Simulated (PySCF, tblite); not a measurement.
# C₃H₆O₃S: bond homolysis, EPR parameters, part 3 of 4

tblite 0.8.0 and PySCF 2.14.0. Atoms count from 0. The steps go on from the part before.

## (16) Spectra of the species

The job: settings as JSON, then the geometry in Å.

```
{"job": {"kind": "bd", "cap": 6, "geom": {"xc": "PBE0", "basis": "def2-SVP", "d3": "d3bj", "grid": 1}, "level": {"xc": "M06-2X", "basis": "def2-TZVP", "grid": 3}, "spectra": true}, "charge": 0, "multiplicity": 1}
O      2.530094    -0.368152    -0.762423
S      1.466542    -0.353904     0.213348
O      1.724077    -0.564388     1.624031
C      0.358797     1.076715     0.037177
C     -0.974055     0.483206    -0.403404
C     -0.945340    -0.978561     0.043441
O      0.351855    -1.453511    -0.282238
H      0.332283     1.546367     1.029015
H      0.820072     1.756323    -0.689868
H     -1.829701     1.026883     0.021281
H     -1.053939     0.519415    -1.499653
H     -1.126899    -1.081862     1.128063
H     -1.663733    -1.605542    -0.499852
```

Log:

```text
epr O=S1(=O)CC[CH]O1 +0: UKS B3LYP, pcH-1 on C H O S, non-relativistic, mean-field spin-orbit, GIAO
```

Wall time 94 s (1 thread of Arm Neoverse N1, shared host).

This step only lists the spectra that were run on the species above.

## (17) Single point (C3H6O3S): M06-2X/def2-SV(P)

Geometry: PBE0-D3(BJ)/def2-SVP.

The job, as its differences from that of step 16:

```diff
@@ -1,2 +1,2 @@
-{"job": {"kind": "bd", "cap": 6, "geom": {"xc": "PBE0", "basis": "def2-SVP", "d3": "d3bj", "grid": 1}, "level": {"xc": "M06-2X", "basis": "def2-TZVP", "grid": 3}, "spectra": true}, "charge": 0, "multiplicity": 1}
+{"job": {"kind": "sp", "xc": "M06-2X", "basis": "def2-SV(P)", "grid": 2}, "charge": 0, "multiplicity": 1}
 O      2.530094    -0.368152    -0.762423
```

Log:

```text
coarse grid: 52232 points
cycle   1  E = -740.8895355950  dE =  2.027e+00  |g| = 1.143e+00  |ddm| = 4.009e+00
cycle   2  E = -740.6414036073  dE =  2.481e-01  |g| = 1.652e+00  |ddm| = 2.390e+00
cycle   3  E = -741.1469019275  dE = -5.055e-01  |g| = 1.187e-01  |ddm| = 1.456e+00
cycle   4  E = -741.1489185916  dE = -2.017e-03  |g| = 7.187e-02  |ddm| = 1.555e-01
cycle   5  E = -741.1498633051  dE = -9.447e-04  |g| = 1.132e-02  |ddm| = 5.777e-02
cycle   6  E = -741.1498899256  dE = -2.662e-05  |g| = 3.670e-03  |ddm| = 1.408e-02
cycle   7  E = -741.1498932840  dE = -3.358e-06  |g| = 5.494e-04  |ddm| = 4.246e-03
final grid: 111232 points
cycle   8  E = -741.1498574284  dE = -3.574e-06  |g| = 1.459e-03  |ddm| = 1.063e-02
cycle   9  E = -741.1498573804  dE =  4.798e-08  |g| = 1.655e-03  |ddm| = 2.855e-03
cycle  10  E = -741.1498579218  dE = -5.414e-07  |g| = 2.966e-04  |ddm| = 1.581e-03
cycle  11  E = -741.1498579383  dE = -1.658e-08  |g| = 7.776e-05  |ddm| = 3.218e-04
cycle  12  E = -741.1498579399  dE = -1.553e-09  |g| = 3.151e-05  |ddm| = 1.161e-04
converged SCF energy = -741.1498579399
```

It took 14 s on 1 thread of Arm Neoverse N1, shared host.

## (18) Single point (C₃H₅O₃S radical, O=S1(=O)[CH]CCO1): M06-2X/def2-SV(P)

Geometry: PBE0-D3(BJ)/def2-SVP.

The job: settings as JSON, then the geometry in Å.

```
{"job": {"kind": "sp", "xc": "M06-2X", "basis": "def2-SV(P)", "grid": 2}, "charge": 0, "multiplicity": 2}
O      2.645409    -0.568300    -0.275964
S      1.412930    -0.317572     0.432465
O      1.406426    -0.165921     1.875635
C      0.431561     0.933450    -0.286257
C     -0.879494     0.390066    -0.701794
C     -0.963200    -0.983082    -0.016333
O      0.357917    -1.503833     0.011886
H      0.811651     1.951023    -0.377260
H     -1.719892     1.046989    -0.425185
H     -0.910421     0.271617    -1.802841
H     -1.351583    -0.887140     1.011847
H     -1.578969    -1.703045    -0.569684
```

Log:

```text
coarse grid: 49760 points
cycle   1  E = -740.2134132642  dE =  2.095e+00  |g| = 8.128e-01  |ddm| = 2.814e+00
cycle   2  E = -739.9087584179  dE =  3.047e-01  |g| = 1.227e+00  |ddm| = 1.701e+00
cycle   3  E = -740.4786257321  dE = -5.699e-01  |g| = 1.040e-01  |ddm| = 1.066e+00
cycle   4  E = -740.4823979042  dE = -3.772e-03  |g| = 5.707e-02  |ddm| = 1.384e-01
cycle   5  E = -740.4837450584  dE = -1.347e-03  |g| = 1.309e-02  |ddm| = 5.121e-02
cycle   6  E = -740.4838565790  dE = -1.115e-04  |g| = 5.911e-03  |ddm| = 1.853e-02
cycle   7  E = -740.4838881459  dE = -3.157e-05  |g| = 2.150e-03  |ddm| = 1.075e-02
cycle   8  E = -740.4838916316  dE = -3.486e-06  |g| = 1.568e-03  |ddm| = 4.327e-03
final grid: 105856 points
cycle   9  E = -740.4836596639  dE = -2.784e-06  |g| = 2.470e-03  |ddm| = 7.116e-03
cycle  10  E = -740.4836566055  dE =  3.058e-06  |g| = 3.837e-03  |ddm| = 5.087e-03
cycle  11  E = -740.4836622199  dE = -5.614e-06  |g| = 2.039e-04  |ddm| = 3.032e-03
cycle  12  E = -740.4836622559  dE = -3.597e-08  |g| = 1.241e-04  |ddm| = 3.770e-04
cycle  13  E = -740.4836622720  dE = -1.614e-08  |g| = 4.909e-05  |ddm| = 2.866e-04
cycle  14  E = -740.4836622735  dE = -1.518e-09  |g| = 2.297e-05  |ddm| = 7.772e-05
converged SCF energy = -740.4836622735
```

Run time: 28 s. Hardware: 1 thread of Arm Neoverse N1, shared host.

## (19) Single point (H radical): M06-2X/def2-SV(P)

Geometry: atom.

The job: settings as JSON, then the geometry in Å.

```
{"job": {"kind": "sp", "xc": "M06-2X", "basis": "def2-SV(P)", "grid": 2}, "charge": 0, "multiplicity": 2}
H      0.000000     0.000000     0.000000
```

Log:

```text
coarse grid: 2472 points
cycle   1  E = -0.4929207040  dE = -9.617e-02  |g| = 5.796e-02  |ddm| = 4.732e-01
cycle   2  E = -0.4973952620  dE = -4.475e-03  |g| = 5.985e-03  |ddm| = 1.355e-01
cycle   3  E = -0.4974432617  dE = -4.800e-05  |g| = 1.431e-04  |ddm| = 1.524e-02
cycle   4  E = -0.4974432835  dE = -2.173e-08  |g| = 6.554e-05  |ddm| = 2.028e-04
final grid: 5376 points
cycle   5  E = -0.4974434761  dE = -5.234e-09  |g| = 7.882e-06  |ddm| = 1.439e-04
converged SCF energy = -0.4974434761
```

Wall time 0.09 s (1 thread of Arm Neoverse N1, shared host).

## (20) Single point (C₃H₅O₃S radical, O=S1(=O)CC[CH]O1): M06-2X/def2-SV(P)

Geometry: PBE0-D3(BJ)/def2-SVP.

The job: settings as JSON, then the geometry in Å.

```
{"job": {"kind": "sp", "xc": "M06-2X", "basis": "def2-SV(P)", "grid": 2}, "charge": 0, "multiplicity": 2}
O      2.030397    -0.289368    -1.166847
S      1.463287    -0.298983     0.164044
O      2.271651    -0.481195     1.343056
C      0.268142     1.033994     0.293673
C     -0.899676     0.496738    -0.519824
C     -0.925343    -0.972820    -0.227979
O      0.273456    -1.472644     0.203545
H      0.039113     1.142783     1.362881
H      0.736304     1.945218    -0.098344
H     -1.847301     0.986121    -0.245967
H     -0.727050     0.696747    -1.595079
H     -1.566903    -1.699279    -0.728999
```

Log:

```text
coarse grid: 49760 points
cycle   1  E = -740.2320628128  dE =  2.081e+00  |g| = 7.995e-01  |ddm| = 2.857e+00
cycle   2  E = -739.9761960617  dE =  2.559e-01  |g| = 1.173e+00  |ddm| = 1.746e+00
cycle   3  E = -740.4887733612  dE = -5.126e-01  |g| = 8.058e-02  |ddm| = 1.065e+00
cycle   4  E = -740.4906997034  dE = -1.926e-03  |g| = 5.564e-02  |ddm| = 1.196e-01
cycle   5  E = -740.4918922539  dE = -1.193e-03  |g| = 9.581e-03  |ddm| = 4.658e-02
cycle   6  E = -740.4919555177  dE = -6.326e-05  |g| = 5.163e-03  |ddm| = 1.602e-02
cycle   7  E = -740.4919774670  dE = -2.195e-05  |g| = 1.413e-03  |ddm| = 8.574e-03
cycle   8  E = -740.4919808041  dE = -3.337e-06  |g| = 6.401e-04  |ddm| = 4.168e-03
final grid: 105856 points
cycle   9  E = -740.4917892267  dE = -3.641e-06  |g| = 1.017e-03  |ddm| = 6.843e-03
cycle  10  E = -740.4917891561  dE =  7.058e-08  |g| = 1.301e-03  |ddm| = 2.238e-03
cycle  11  E = -740.4917898411  dE = -6.850e-07  |g| = 2.120e-04  |ddm| = 1.164e-03
cycle  12  E = -740.4917898720  dE = -3.096e-08  |g| = 1.182e-04  |ddm| = 3.399e-04
cycle  13  E = -740.4917898870  dE = -1.501e-08  |g| = 2.802e-05  |ddm| = 2.682e-04
cycle  14  E = -740.4917898883  dE = -1.239e-09  |g| = 2.016e-05  |ddm| = 8.462e-05
converged SCF energy = -740.4917898883
```

It took 28 s on 1 thread of Arm Neoverse N1, shared host.

## (21) Bond homolysis: M06-2X/def2-SV(P)

This step combines the energies above: geometries from PBE0-D3(BJ)/def2-SVP, zero-point and thermal terms from GFN2-xTB.

The job: settings as JSON, then the geometry in Å.

```
{"job": {"kind": "bd", "cap": 6, "geom": {"xc": "PBE0", "basis": "def2-SVP", "d3": "d3bj", "grid": 1}, "level": {"xc": "M06-2X", "basis": "def2-SV(P)", "grid": 2}}, "charge": 0, "multiplicity": 1}
O      2.530094    -0.368152    -0.762423
S      1.466542    -0.353904     0.213348
O      1.724077    -0.564388     1.624031
C      0.358797     1.076715     0.037177
C     -0.974055     0.483206    -0.403404
C     -0.945340    -0.978561     0.043441
O      0.351855    -1.453511    -0.282238
H      0.332283     1.546367     1.029015
H      0.820072     1.756323    -0.689868
H     -1.829701     1.026883     0.021281
H     -1.053939     0.519415    -1.499653
H     -1.126899    -1.081862     1.128063
H     -1.663733    -1.605542    -0.499852
```

Output (the driver's rows laid out field by field):

```text
homolysis bond by bond, M06-2X/def2-SV(P) // PBE0-D3(BJ)/def2-SVP

row 1
  atoms                   3 7
  elements                C H
  length                  1.0977
  fragments               formula C3H5O3S, charge 0, multiplicity 2, smiles O=S1(=O)[CH]CCO1, kept yes, pieces 1, point_group C1, largest_spin C 0.953; formula H, charge 0, multiplicity 2, smiles [H], kept yes, pieces 1
  electronic              443.06
  zero_kelvin             404.61
  enthalpy                411.75
  free_energy             373.92

row 2
  atoms                   4 9
  elements                C H
  length                  1.0991
  fragments               formula C3H5O3S, charge 0, multiplicity 2, smiles O=S1(=O)C[CH]CO1, kept yes, pieces 1, point_group C1, largest_spin C 0.976; formula H, charge 0, multiplicity 2, smiles [H], kept yes, pieces 1
  electronic              430.86
  zero_kelvin             390.69
  enthalpy                397.53
  free_energy             360.58

row 3
  atoms                   5 11
  elements                C H
  length                  1.1046
  fragments               formula C3H5O3S, charge 0, multiplicity 2, smiles O=S1(=O)CC[CH]O1, kept yes, pieces 1, point_group C1, largest_spin C 0.892; formula H, charge 0, multiplicity 2, smiles [H], kept yes, pieces 1
  electronic              421.72
  zero_kelvin             384.47
  enthalpy                391.22
  free_energy             354.33
```

Run time: 97 s. Hardware: 1 thread of Arm Neoverse N1, shared host.

Some single points behind these values are not shown above.

Dissociation energies (kJ/mol, gas phase, 298 K for the thermal columns):

| bond | fragments | electronic | enthalpy | free energy |
| --- | --- | --- | --- | --- |
| C3–H7 | O=S1(=O)[CH]CCO1 + [H] | 443.1 | 411.8 | 373.9 |
| C4–H9 | O=S1(=O)C[CH]CO1 + [H] | 430.9 | 397.5 | 360.6 |
| C5–H11 | O=S1(=O)CC[CH]O1 + [H] | 421.7 | 391.2 | 354.3 |

## (22) Single point (C3H6O3S): HSE06/cc-pVDZ

Geometry: PBE0-D3(BJ)/def2-SVP.

The job, as its differences from that of step 21:

```diff
@@ -1,2 +1,2 @@
-{"job": {"kind": "bd", "cap": 6, "geom": {"xc": "PBE0", "basis": "def2-SVP", "d3": "d3bj", "grid": 1}, "level": {"xc": "M06-2X", "basis": "def2-SV(P)", "grid": 2}}, "charge": 0, "multiplicity": 1}
+{"job": {"kind": "sp", "xc": "HSE06", "basis": "cc-pVDZ", "grid": 2}, "charge": 0, "multiplicity": 1}
 O      2.530094    -0.368152    -0.762423
```

Log:

```text
coarse grid: 11864 points
cycle   1  E = -740.9871039786  dE =  1.800e+00  |g| = 1.193e+00  |ddm| = 6.746e+00
cycle   2  E = -740.2644686792  dE =  7.226e-01  |g| = 2.270e+00  |ddm| = 4.694e+00
cycle   3  E = -741.2434662627  dE = -9.790e-01  |g| = 2.550e-01  |ddm| = 3.196e+00
cycle   4  E = -741.2555389773  dE = -1.207e-02  |g| = 1.169e-01  |ddm| = 4.955e-01
cycle   5  E = -741.2578899925  dE = -2.351e-03  |g| = 3.734e-02  |ddm| = 1.648e-01
cycle   6  E = -741.2581954510  dE = -3.055e-04  |g| = 7.261e-03  |ddm| = 6.151e-02
cycle   7  E = -741.2582061786  dE = -1.073e-05  |g| = 2.226e-03  |ddm| = 1.360e-02
cycle   8  E = -741.2582063459  dE = -1.672e-07  |g| = 1.086e-03  |ddm| = 3.947e-03
final grid: 111232 points
cycle   9  E = -741.2644594172  dE = -2.172e-05  |g| = 6.289e-03  |ddm| = 4.866e-02
cycle  10  E = -741.2644484476  dE =  1.097e-05  |g| = 9.347e-03  |ddm| = 2.448e-02
cycle  11  E = -741.2644685412  dE = -2.009e-05  |g| = 1.718e-03  |ddm| = 1.449e-02
cycle  12  E = -741.2644691363  dE = -5.951e-07  |g| = 2.763e-04  |ddm| = 2.366e-03
cycle  13  E = -741.2644691610  dE = -2.472e-08  |g| = 1.373e-04  |ddm| = 4.917e-04
cycle  14  E = -741.2644691523  dE =  8.695e-09  |g| = 3.231e-05  |ddm| = 1.998e-04
converged SCF energy = -741.2644691523
```

Run time: 27 s. Hardware: 1 thread of Arm Neoverse N1, shared host.

## (23) Single point (C₃H₅O₃S radical, O=S1(=O)[CH]CCO1): HSE06/cc-pVDZ

Geometry: PBE0-D3(BJ)/def2-SVP.

The job: settings as JSON, then the geometry in Å.

```
{"job": {"kind": "sp", "xc": "HSE06", "basis": "cc-pVDZ", "grid": 2}, "charge": 0, "multiplicity": 2}
O      2.645409    -0.568300    -0.275964
S      1.412930    -0.317572     0.432465
O      1.406426    -0.165921     1.875635
C      0.431561     0.933450    -0.286257
C     -0.879494     0.390066    -0.701794
C     -0.963200    -0.983082    -0.016333
O      0.357917    -1.503833     0.011886
H      0.811651     1.951023    -0.377260
H     -1.719892     1.046989    -0.425185
H     -0.910421     0.271617    -1.802841
H     -1.351583    -0.887140     1.011847
H     -1.578969    -1.703045    -0.569684
```

Log:

```text
coarse grid: 11240 points
cycle   1  E = -740.3176645326  dE =  1.884e+00  |g| = 8.449e-01  |ddm| = 4.657e+00
cycle   2  E = -739.2789500660  dE =  1.039e+00  |g| = 1.785e+00  |ddm| = 3.421e+00
cycle   3  E = -740.5607759885  dE = -1.282e+00  |g| = 2.609e-01  |ddm| = 2.426e+00
cycle   4  E = -740.5909065823  dE = -3.013e-02  |g| = 9.096e-02  |ddm| = 4.921e-01
cycle   5  E = -740.5933855064  dE = -2.479e-03  |g| = 4.556e-02  |ddm| = 1.530e-01
cycle   6  E = -740.5942899242  dE = -9.044e-04  |g| = 8.953e-03  |ddm| = 7.287e-02
cycle   7  E = -740.5943186504  dE = -2.873e-05  |g| = 6.530e-03  |ddm| = 1.923e-02
cycle   8  E = -740.5943350299  dE = -1.638e-05  |g| = 2.436e-03  |ddm| = 1.036e-02
cycle   9  E = -740.5943379020  dE = -2.872e-06  |g| = 6.692e-04  |ddm| = 4.718e-03
final grid: 105856 points
cycle  10  E = -740.6005421665  dE = -2.245e-05  |g| = 3.709e-03  |ddm| = 3.305e-02
cycle  11  E = -740.6005373682  dE =  4.798e-06  |g| = 4.921e-03  |ddm| = 1.390e-02
cycle  12  E = -740.6005484407  dE = -1.107e-05  |g| = 9.393e-04  |ddm| = 7.838e-03
cycle  13  E = -740.6005487819  dE = -3.412e-07  |g| = 2.446e-04  |ddm| = 1.383e-03
cycle  14  E = -740.6005488037  dE = -2.181e-08  |g| = 9.580e-05  |ddm| = 3.889e-04
cycle  15  E = -740.6005488071  dE = -3.391e-09  |g| = 3.301e-05  |ddm| = 1.480e-04
converged SCF energy = -740.6005488071
```

Wall time 34 s (1 thread of Arm Neoverse N1, shared host).

## (24) Single point (H radical): HSE06/cc-pVDZ

Geometry: atom.

The job: settings as JSON, then the geometry in Å.

```
{"job": {"kind": "sp", "xc": "HSE06", "basis": "cc-pVDZ", "grid": 2}, "charge": 0, "multiplicity": 2}
H      0.000000     0.000000     0.000000
```

Log:

```text
coarse grid: 624 points
cycle   1  E = -0.4969140828  dE = -6.863e-02  |g| = 5.046e-02  |ddm| = 7.558e-01
cycle   2  E = -0.5004661374  dE = -3.552e-03  |g| = 1.089e-03  |ddm| = 3.308e-01
cycle   3  E = -0.5004677913  dE = -1.654e-06  |g| = 2.580e-06  |ddm| = 8.055e-03
final grid: 5376 points
cycle   4  E = -0.5005426303  dE = -5.281e-07  |g| = 1.103e-05  |ddm| = 4.468e-03
cycle   5  E = -0.5005426305  dE = -1.692e-10  |g| = 1.965e-07  |ddm| = 8.008e-05
converged SCF energy = -0.5005426305
```

It took 0.14 s on 1 thread of Arm Neoverse N1, shared host.

## (25) Single point (C₃H₅O₃S radical, O=S1(=O)CC[CH]O1): HSE06/cc-pVDZ

Geometry: PBE0-D3(BJ)/def2-SVP.

The job: settings as JSON, then the geometry in Å.

```
{"job": {"kind": "sp", "xc": "HSE06", "basis": "cc-pVDZ", "grid": 2}, "charge": 0, "multiplicity": 2}
O      2.030397    -0.289368    -1.166847
S      1.463287    -0.298983     0.164044
O      2.271651    -0.481195     1.343056
C      0.268142     1.033994     0.293673
C     -0.899676     0.496738    -0.519824
C     -0.925343    -0.972820    -0.227979
O      0.273456    -1.472644     0.203545
H      0.039113     1.142783     1.362881
H      0.736304     1.945218    -0.098344
H     -1.847301     0.986121    -0.245967
H     -0.727050     0.696747    -1.595079
H     -1.566903    -1.699279    -0.728999
```

Log:

```text
coarse grid: 11240 points
cycle   1  E = -740.3342986474  dE =  1.869e+00  |g| = 8.333e-01  |ddm| = 4.679e+00
cycle   2  E = -739.5793632803  dE =  7.549e-01  |g| = 1.622e+00  |ddm| = 3.329e+00
cycle   3  E = -740.5881690949  dE = -1.009e+00  |g| = 1.711e-01  |ddm| = 2.281e+00
cycle   4  E = -740.5986150437  dE = -1.045e-02  |g| = 9.084e-02  |ddm| = 3.561e-01
cycle   5  E = -740.6014745356  dE = -2.859e-03  |g| = 2.909e-02  |ddm| = 1.264e-01
cycle   6  E = -740.6018501802  dE = -3.756e-04  |g| = 6.592e-03  |ddm| = 4.846e-02
cycle   7  E = -740.6018687427  dE = -1.856e-05  |g| = 2.662e-03  |ddm| = 1.292e-02
cycle   8  E = -740.6018709823  dE = -2.240e-06  |g| = 1.965e-03  |ddm| = 5.890e-03
final grid: 105856 points
cycle   9  E = -740.6079529253  dE = -1.760e-05  |g| = 5.794e-03  |ddm| = 3.577e-02
cycle  10  E = -740.6079157822  dE =  3.714e-05  |g| = 1.120e-02  |ddm| = 2.217e-02
cycle  11  E = -740.6079665347  dE = -5.075e-05  |g| = 1.551e-03  |ddm| = 1.439e-02
cycle  12  E = -740.6079676000  dE = -1.065e-06  |g| = 1.707e-04  |ddm| = 2.392e-03
cycle  13  E = -740.6079676092  dE = -9.195e-09  |g| = 1.155e-04  |ddm| = 3.740e-04
cycle  14  E = -740.6079676142  dE = -5.017e-09  |g| = 3.278e-05  |ddm| = 1.715e-04
converged SCF energy = -740.6079676142
```

It took 33 s on 1 thread of Arm Neoverse N1, shared host.

## (26) Bond homolysis: HSE06/cc-pVDZ

This step combines the energies above: geometries from PBE0-D3(BJ)/def2-SVP, zero-point and thermal terms from GFN2-xTB.

The job: settings as JSON, then the geometry in Å.

```
{"job": {"kind": "bd", "cap": 6, "geom": {"xc": "PBE0", "basis": "def2-SVP", "d3": "d3bj", "grid": 1}, "level": {"xc": "HSE06", "basis": "cc-pVDZ"}}, "charge": 0, "multiplicity": 1}
O      2.530094    -0.368152    -0.762423
S      1.466542    -0.353904     0.213348
O      1.724077    -0.564388     1.624031
C      0.358797     1.076715     0.037177
C     -0.974055     0.483206    -0.403404
C     -0.945340    -0.978561     0.043441
O      0.351855    -1.453511    -0.282238
H      0.332283     1.546367     1.029015
H      0.820072     1.756323    -0.689868
H     -1.829701     1.026883     0.021281
H     -1.053939     0.519415    -1.499653
H     -1.126899    -1.081862     1.128063
H     -1.663733    -1.605542    -0.499852
```

Output (the driver's rows laid out field by field):

```text
homolysis bond by bond, HSE06/cc-pVDZ // PBE0-D3(BJ)/def2-SVP

row 1
  atoms                   3 7
  elements                C H
  length                  1.0977
  fragments               formula C3H5O3S, charge 0, multiplicity 2, smiles O=S1(=O)[CH]CCO1, kept yes, pieces 1, point_group C1, largest_spin C 0.917; formula H, charge 0, multiplicity 2, smiles [H], kept yes, pieces 1
  electronic              428.95
  zero_kelvin             390.5
  enthalpy                397.64
  free_energy             359.81

row 2
  atoms                   4 9
  elements                C H
  length                  1.0991
  fragments               formula C3H5O3S, charge 0, multiplicity 2, smiles O=S1(=O)C[CH]CO1, kept yes, pieces 1, point_group C1, largest_spin C 0.951; formula H, charge 0, multiplicity 2, smiles [H], kept yes, pieces 1
  electronic              421.16
  zero_kelvin             380.98
  enthalpy                387.83
  free_energy             350.87

row 3
  atoms                   5 11
  elements                C H
  length                  1.1046
  fragments               formula C3H5O3S, charge 0, multiplicity 2, smiles O=S1(=O)CC[CH]O1, kept yes, pieces 1, point_group C1, largest_spin C 0.864; formula H, charge 0, multiplicity 2, smiles [H], kept yes, pieces 1
  electronic              409.47
  zero_kelvin             372.22
  enthalpy                378.97
  free_energy             342.08
```

Wall time 2.1 min (1 thread of Arm Neoverse N1, shared host).

Some single points behind these values are not shown above.

Dissociation energies (kJ/mol, gas phase, 298 K for the thermal columns):

| bond | fragments | electronic | enthalpy | free energy |
| --- | --- | --- | --- | --- |
| C3–H7 | O=S1(=O)[CH]CCO1 + [H] | 428.9 | 397.6 | 359.8 |
| C4–H9 | O=S1(=O)C[CH]CO1 + [H] | 421.2 | 387.8 | 350.9 |
| C5–H11 | O=S1(=O)CC[CH]O1 + [H] | 409.5 | 379.0 | 342.1 |

[end of part 3 of 4]
